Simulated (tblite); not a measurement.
# C4H14OSi2: the cost of one run

Programs: tblite 0.8.0 and PySCF 2.14.0, with density-fitted response routines of our own. Each step states its level of theory. These are calculated values for one molecule in the gas phase, unless marked as measured. Atoms are numbered from 0 throughout.

## (1) Starting geometry

21 atoms, charge 0, multiplicity 1; geometry from: force field or distance geometry start.

Bonds of the start (Å): C0–O1 1.42, O1–C2 1.40, C2–C3 1.50, C3–C4 1.51, C4–Si5 1.89, C4–Si6 1.88, C0–H7 1.12, C0–H8 1.11, C0–H9 1.10, C2–H10 1.10, C2–H11 1.12, C3–H12 1.13, C3–H13 1.12, C4–H14 1.10, Si5–H15 1.45, Si5–H16 1.47, Si5–H17 1.49, Si6–H18 1.47, Si6–H19 1.46, Si6–H20 1.46.

## (2) Optimising the geometry with GFN2-xTB

Job settings and geometry (Å):

```
{"job": {"kind": "relax", "xc": "GFN2-xTB", "basis": "xTB"}, "charge": 0, "multiplicity": 1}
C      2.759900     1.398000     0.030100
O      1.417700     0.993600    -0.201000
C      1.444700    -0.393000     0.022900
C      0.088200    -0.996300    -0.184500
C     -0.993100    -0.482500     0.743000
Si    -2.546000    -1.441500     0.241600
Si    -1.357300     1.293100     0.234500
H      2.840700     2.507700    -0.113200
H      3.384700     0.820100    -0.683100
H      3.025600     1.116600     1.058400
H      1.866200    -0.655400     1.003900
H      2.128000    -0.793400    -0.768700
H      0.116100    -2.110500     0.003400
H     -0.310400    -0.879300    -1.220100
H     -0.773800    -0.581200     1.814800
H     -3.770400    -0.799200     0.690500
H     -2.434100    -2.860300     0.615200
H     -2.544500    -1.379600    -1.243900
H     -2.721500     1.703000     0.612200
H     -1.285700     1.327400    -1.226800
H     -0.343900     2.229600     0.725200
```

Started as:

```bash
$ OMP_NUM_THREADS=1 python probes_run.py task.json out
```

One launch serves the whole session: the jobs run in the order shown.

**Question.** How long does this first job take on 1 thread of Intel Xeon at 2.70GHz, shared host?

About 1.5 s.
